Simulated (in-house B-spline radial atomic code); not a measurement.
# Lr⁴³⁺: excited configurations in jj coupling

Aim: the energies of several excited configurations of Lr⁴³⁺ above a reference configuration, each from its own self-consistent run.

Method: Dirac-Hartree-Fock, average of configuration, Fermi nucleus, basis-set limit. Code: in-house B-spline radial atomic code version 1.

## 1. What is computed

- element: lawrencium (Z = 103)
- charge: +43
- electrons: 60
- configuration: 1s2 2s2 2p6 3s2 3p6 3d10 4s2 4p6 4d10 4f14
- Hamiltonian: Dirac-Coulomb
- nucleus: Fermi, rms radius 5.947 fm

Settings, as recorded:

```ini
Z = 103
electrons = 60.0
configuration = 1s2 2s2 2p6 3s2 3p6 3d10 4s2 4p6 4d10 4f14
hamiltonian = dirac
method = hf
spin_polarised = False
nucleus = fermi
rms_radius = 5.946506266393366
mass_number = 266
atomic_mass = 266.119874
speed_of_light = 137.035999084
```

This reference run was done before. Its total energy is -36699.397528 hartree, and its levels are (the highest eight at most):

```
orbital  occupation  energy (eV)  <r> (bohr)
  3d5/2           6     -6502.69      0.1221
  4s1/2           2     -3715.82      0.2628
  4p1/2           2     -3505.82      0.2590
  4p3/2           4     -3034.72      0.2946
  4d3/2           4     -2707.36      0.2860
  4d5/2           6     -2623.16      0.2961
  4f5/2           6     -2197.44      0.2741
  4f7/2           8     -2173.33      0.2787
```

## 2. 1s2 2s2 2p6 3s2 3p6 3d10 4s2 4p6 4d10 4f-5 4f+8 7p-1

In configurations, a minus sign after the shell means j = l − 1/2 and a plus sign j = l + 1/2; the count of electrons follows.

Settings: those of step 1 with these lines changed.

```diff
@@ -2,3 +2,3 @@
 electrons = 60.0
-configuration = 1s2 2s2 2p6 3s2 3p6 3d10 4s2 4p6 4d10 4f14
+configuration = 1s2 2s2 2p6 3s2 3p6 3d10 4s2 4p6 4d10 4f-5 4f+8 7p-1
 hamiltonian = dirac
```

Main fields of the result record, rounded:

```text
{
  "status": "converged",
  "iterations": 8,
  "energy [hartree]": {"total": -36646.7639893, "kinetic": 48437.030235, "nuclear": -94049.5682526, "coulomb": 9473.54971178, "exact_exchange": -507.775683481},
  "breit [hartree]": {"gaunt": 62.97355, "retardation": -6.478007, "frequency_dependence": -1.721969},
  "qed [hartree]": {"self_energy": 56.37802, "uehling": -17.03941, "wichmann_kroll": 1.016096},
  "recoil [hartree]": 0.04060478,
  "total_with_corrections [hartree]": -36551.595114,
  "orbitals [hartree, bohr; first row names the columns]": [
    ["name", "occ", "eps", "<r>"],
    ["1s1/2", 2.0, -5728.6926, 0.011431],
    ["2s1/2", 2.0, -1176.2053, 0.047009],
    ["2p1/2", 2.0, -1140.4681, 0.03737],
    ["2p3/2", 4.0, -888.96841, 0.049172],
    ["3s1/2", 2.0, -354.51232, 0.12298],
    ["3p1/2", 2.0, -338.08111, 0.11468],
    ["3p3/2", 4.0, -277.65241, 0.13549],
    ["3d3/2", 4.0, -252.51748, 0.1161],
    ["3d5/2", 6.0, -241.33035, 0.12207],
    ["4s1/2", 2.0, -138.45324, 0.26204],
    ["4p1/2", 2.0, -130.6949, 0.25817],
    ["4p3/2", 4.0, -113.30137, 0.29346],
    ["4d3/2", 4.0, -101.17089, 0.28466],
    ["4d5/2", 6.0, -98.18354, 0.29444],
    ["4f5/2", 5.0, -82.620002, 0.27195],
    ["4f7/2", 8.0, -81.77366, 0.27644],
    ["7p1/2", 1.0, -27.959765, 1.165]
  ],
  "sum_r [bohr^k]": {"-1": 913.4902, "1": 12.45816, "2": 4.64231},
  "energy_minus_base [hartree]": 52.6335388,
  "energy_minus_base_with_corrections [hartree]": 52.6292113
}
```

Wall time 0.95 s (1 thread, shared host).

energy_minus_base is the energy less that of the reference run.

Radial density 4πr²n(r) and radial functions P(r) = rR(r):

```
r (bohr)      4πr²n   4f7/2    7p1/2
 0.00131      58.42  0.0000   0.0398
 0.00199      88.74  0.0000   0.0569
 0.00305      125.8  0.0000   0.0829
 0.00465      158.8  0.0000   0.1209
 0.00710      171.9  0.0002   0.1746
  0.0109      158.0  0.0009   0.2406
  0.0166      147.8  0.0043   0.2914
  0.0253      180.2  0.0182   0.2631
  0.0387      201.7  0.0715   0.0645
  0.0590      166.5  0.2405  -0.2712
  0.0902      194.6  0.6663  -0.3679
   0.138      160.4  1.3960   0.1740
   0.210      133.2  1.9923   0.4978
   0.321      108.6  1.7145  -0.4393
   0.491      15.68  0.7200  -0.2045
   0.749     0.8352  0.1026   0.7879
    1.14      1.217  0.0027  -1.1031
    1.75     0.2450  0.0000  -0.4950
    2.67  0.0001078  0.0000  -0.0104
    4.08  2.060e-10  0.0000   0.0000
```

On the record's full grid the radial density has clear maxima near r = 0.0071, 0.039, 0.11, 0.26, 1.4 bohr.

## 3. Configuration 1s2 2s2 2p6 3s2 3p6 3d10 4s2 4p6 4d-3 4d+6 4f14 8f-1

Settings: those of step 2 with these lines changed.

```diff
@@ -2,3 +2,3 @@
 electrons = 60.0
-configuration = 1s2 2s2 2p6 3s2 3p6 3d10 4s2 4p6 4d10 4f-5 4f+8 7p-1
+configuration = 1s2 2s2 2p6 3s2 3p6 3d10 4s2 4p6 4d-3 4d+6 4f14 8f-1
 hamiltonian = dirac
```

Main fields:

```text
{
  "status": "converged",
  "iterations": 8,
  "energy [hartree]": {"total": -36616.9205394, "kinetic": 48394.6188802, "nuclear": -93958.3137672, "coulomb": 9453.46451147, "exact_exchange": -506.690163868},
  "breit [hartree]": {"gaunt": 62.84565, "retardation": -6.461469, "frequency_dependence": -1.723314},
  "qed [hartree]": {"self_energy": 56.37333, "uehling": -17.03859, "wichmann_kroll": 1.016022},
  "recoil [hartree]": 0.04059352,
  "total_with_corrections [hartree]": -36521.868313,
  "orbitals [hartree, bohr; first row names the columns]": [
    ["name", "occ", "eps", "<r>"],
    ["1s1/2", 2.0, -5729.5565, 0.011431],
    ["2s1/2", 2.0, -1176.8632, 0.047002],
    ["2p1/2", 2.0, -1141.1349, 0.037364],
    ["2p3/2", 4.0, -889.62907, 0.049161],
    ["3s1/2", 2.0, -354.78649, 0.12295],
    ["3p1/2", 2.0, -338.39342, 0.11466],
    ["3p3/2", 4.0, -277.90352, 0.13545],
    ["3d3/2", 4.0, -252.83063, 0.11624],
    ["3d5/2", 6.0, -241.6097, 0.12201],
    ["4s1/2", 2.0, -138.6419, 0.26208],
    ["4p1/2", 2.0, -130.74865, 0.25822],
    ["4p3/2", 4.0, -113.53377, 0.29353],
    ["4d3/2", 3.0, -101.54689, 0.2845],
    ["4d5/2", 6.0, -98.447233, 0.29452],
    ["4f5/2", 6.0, -82.746562, 0.27204],
    ["4f7/2", 8.0, -81.99631, 0.27669],
    ["8f5/2", 1.0, -16.876139, 1.8211]
  ],
  "sum_r [bohr^k]": {"-1": 912.6042, "1": 13.10446, "2": 6.857931},
  "energy_minus_base [hartree]": 82.4769887,
  "energy_minus_base_with_corrections [hartree]": 82.3560122
}
```

It took 0.83 s on 1 thread, shared host.

## 4. Run with 1s2 2s2 2p6 3s2 3p6 3d10 4s2 4p6 4d-3 4d+6 4f14 7p-1

Settings: those of step 3 with these lines changed.

```diff
@@ -2,3 +2,3 @@
 electrons = 60.0
-configuration = 1s2 2s2 2p6 3s2 3p6 3d10 4s2 4p6 4d-3 4d+6 4f14 8f-1
+configuration = 1s2 2s2 2p6 3s2 3p6 3d10 4s2 4p6 4d-3 4d+6 4f14 7p-1
 hamiltonian = dirac
```

Main fields:

```text
{
  "status": "converged",
  "iterations": 9,
  "energy [hartree]": {"total": -36627.9989651, "kinetic": 48411.6427326, "nuclear": -94005.9811808, "coulomb": 9473.11667392, "exact_exchange": -506.777190826},
  "breit [hartree]": {"gaunt": 62.87679, "retardation": -6.46471, "frequency_dependence": -1.722309},
  "qed [hartree]": {"self_energy": 56.37825, "uehling": -17.04031, "wichmann_kroll": 1.016148},
  "recoil [hartree]": 0.04059141,
  "total_with_corrections [hartree]": -36532.9145113,
  "orbitals [hartree, bohr; first row names the columns]": [
    ["name", "occ", "eps", "<r>"],
    ["1s1/2", 2.0, -5729.1249, 0.011431],
    ["2s1/2", 2.0, -1176.4926, 0.047003],
    ["2p1/2", 2.0, -1140.7631, 0.037364],
    ["2p3/2", 4.0, -889.26032, 0.049163],
    ["3s1/2", 2.0, -354.45358, 0.12295],
    ["3p1/2", 2.0, -338.0644, 0.11466],
    ["3p3/2", 4.0, -277.57225, 0.13546],
    ["3d3/2", 4.0, -252.49284, 0.11624],
    ["3d5/2", 6.0, -241.2774, 0.12202],
    ["4s1/2", 2.0, -138.32638, 0.2621],
    ["4p1/2", 2.0, -130.44128, 0.25821],
    ["4p3/2", 4.0, -113.21988, 0.29357],
    ["4d3/2", 3.0, -101.2331, 0.28454],
    ["4d5/2", 6.0, -98.13302, 0.29456],
    ["4f5/2", 6.0, -82.429173, 0.2721],
    ["4f7/2", 8.0, -81.681747, 0.27674],
    ["7p1/2", 1.0, -27.955059, 1.1651]
  ],
  "sum_r [bohr^k]": {"-1": 913.067, "1": 12.44992, "2": 4.637472},
  "energy_minus_base [hartree]": 71.3985631,
  "energy_minus_base_with_corrections [hartree]": 71.3098139
}
```

It took 0.85 s on 1 thread, shared host.

## 5. Run with 1s2 2s2 2p6 3s2 3p6 3d10 4s2 4p6 4d-4 4d+5 4f14 5p+1

Settings: those of step 4 with these lines changed.

```diff
@@ -2,3 +2,3 @@
 electrons = 60.0
-configuration = 1s2 2s2 2p6 3s2 3p6 3d10 4s2 4p6 4d-3 4d+6 4f14 7p-1
+configuration = 1s2 2s2 2p6 3s2 3p6 3d10 4s2 4p6 4d-4 4d+5 4f14 5p+1
 hamiltonian = dirac
```

Main fields:

```text
{
  "status": "converged",
  "iterations": 9,
  "energy [hartree]": {"total": -36662.4879165, "kinetic": 48449.6359873, "nuclear": -94138.5034922, "coulomb": 9534.01653186, "exact_exchange": -507.636943462},
  "breit [hartree]": {"gaunt": 62.96243, "retardation": -6.475422, "frequency_dependence": -1.72919},
  "qed [hartree]": {"self_energy": 56.37785, "uehling": -17.0378, "wichmann_kroll": 1.015992},
  "recoil [hartree]": 0.04064318,
  "total_with_corrections [hartree]": -36567.3334147,
  "orbitals [hartree, bohr; first row names the columns]": [
    ["name", "occ", "eps", "<r>"],
    ["1s1/2", 2.0, -5727.8259, 0.011431],
    ["2s1/2", 2.0, -1175.2823, 0.047005],
    ["2p1/2", 2.0, -1139.5716, 0.037369],
    ["2p3/2", 4.0, -888.02119, 0.049164],
    ["3s1/2", 2.0, -353.38354, 0.12296],
    ["3p1/2", 2.0, -336.9921, 0.11468],
    ["3p3/2", 4.0, -276.51181, 0.13546],
    ["3d3/2", 4.0, -251.50048, 0.11613],
    ["3d5/2", 6.0, -240.14351, 0.12219],
    ["4s1/2", 2.0, -137.40466, 0.26222],
    ["4p1/2", 2.0, -129.74355, 0.25843],
    ["4p3/2", 4.0, -112.21984, 0.29387],
    ["4d3/2", 4.0, -100.34102, 0.28501],
    ["4d5/2", 5.0, -97.210179, 0.29487],
    ["4f5/2", 6.0, -81.640057, 0.27269],
    ["4f7/2", 8.0, -80.649566, 0.27724],
    ["5p3/2", 1.0, -59.374894, 0.54465]
  ],
  "sum_r [bohr^k]": {"-1": 914.3536, "1": 11.83288, "2": 3.456981},
  "energy_minus_base [hartree]": 36.9096117,
  "energy_minus_base_with_corrections [hartree]": 36.8909106
}
```

Run time: 0.78 s. Hardware: 1 thread, shared host.

## 6. 1s2 2s2 2p6 3s2 3p6 3d10 4s2 4p6 4d10 4f-5 4f+8 6d-1

Settings: those of step 5 with these lines changed.

```diff
@@ -2,3 +2,3 @@
 electrons = 60.0
-configuration = 1s2 2s2 2p6 3s2 3p6 3d10 4s2 4p6 4d-4 4d+5 4f14 5p+1
+configuration = 1s2 2s2 2p6 3s2 3p6 3d10 4s2 4p6 4d10 4f-5 4f+8 6d-1
 hamiltonian = dirac
```

Main fields:

```text
{
  "status": "converged",
  "iterations": 8,
  "energy [hartree]": {"total": -36653.8791873, "kinetic": 48439.4361014, "nuclear": -94076.9123935, "coulomb": 9491.47784521, "exact_exchange": -507.880740397},
  "breit [hartree]": {"gaunt": 62.96531, "retardation": -6.478065, "frequency_dependence": -1.722754},
  "qed [hartree]": {"self_energy": 56.37227, "uehling": -17.0374, "wichmann_kroll": 1.015954},
  "recoil [hartree]": 0.04062731,
  "total_with_corrections [hartree]": -36558.7232469,
  "orbitals [hartree, bohr; first row names the columns]": [
    ["name", "occ", "eps", "<r>"],
    ["1s1/2", 2.0, -5728.3924, 0.011431],
    ["2s1/2", 2.0, -1175.8656, 0.047009],
    ["2p1/2", 2.0, -1140.1293, 0.037371],
    ["2p3/2", 4.0, -888.62547, 0.049172],
    ["3s1/2", 2.0, -354.19327, 0.12298],
    ["3p1/2", 2.0, -337.75326, 0.11469],
    ["3p3/2", 4.0, -277.33699, 0.13549],
    ["3d3/2", 4.0, -252.20312, 0.1161],
    ["3d5/2", 6.0, -241.00812, 0.12208],
    ["4s1/2", 2.0, -138.16557, 0.26208],
    ["4p1/2", 2.0, -130.40323, 0.25823],
    ["4p3/2", 4.0, -113.02008, 0.29352],
    ["4d3/2", 4.0, -100.899, 0.28469],
    ["4d5/2", 6.0, -97.901753, 0.29453],
    ["4f5/2", 5.0, -82.338177, 0.27205],
    ["4f7/2", 8.0, -81.488942, 0.27656],
    ["6d3/2", 1.0, -35.076422, 0.88273]
  ],
  "sum_r [bohr^k]": {"-1": 913.7556, "1": 12.17859, "2": 4.004697},
  "energy_minus_base [hartree]": 45.5183409,
  "energy_minus_base_with_corrections [hartree]": 45.5010784
}
```

Wall time 0.79 s (1 thread, shared host).

## 7. The excitation energies

| net move | configuration | energy above the reference (eV) | with Breit, QED, recoil (eV) | largest <r> (bohr) |
| --- | --- | --- | --- | --- |
| 4d5/2 → 5p3/2 | 1s2 2s2 2p6 3s2 3p6 3d10 4s2 4p6 4d-4 4d+5 4f14 5p+1 | 1004.36 | 1003.85 | 0.545 |
| 4f5/2 → 6d3/2 | 1s2 2s2 2p6 3s2 3p6 3d10 4s2 4p6 4d10 4f-5 4f+8 6d-1 | 1238.62 | 1238.15 | 0.883 |
| 4f5/2 → 7p1/2 | 1s2 2s2 2p6 3s2 3p6 3d10 4s2 4p6 4d10 4f-5 4f+8 7p-1 | 1432.23 | 1432.11 | 1.16 |
| 4d3/2 → 7p1/2 | 1s2 2s2 2p6 3s2 3p6 3d10 4s2 4p6 4d-3 4d+6 4f14 7p-1 | 1942.85 | 1940.44 | 1.17 |
| 4d3/2 → 8f5/2 | 1s2 2s2 2p6 3s2 3p6 3d10 4s2 4p6 4d-3 4d+6 4f14 8f-1 | 2244.31 | 2241.02 | 1.82 |

What this shows: At the bottom stands 4d5/2 → 5p3/2 (1004.36 eV), at the top 4d3/2 → 8f5/2 (2244.31 eV). Koopmans' estimate of the ionisation threshold is 2173.33 eV; 1 configuration exceeds it by over 2 % and could autoionise. These are averages over configurations, without correlation, not spectroscopic levels.
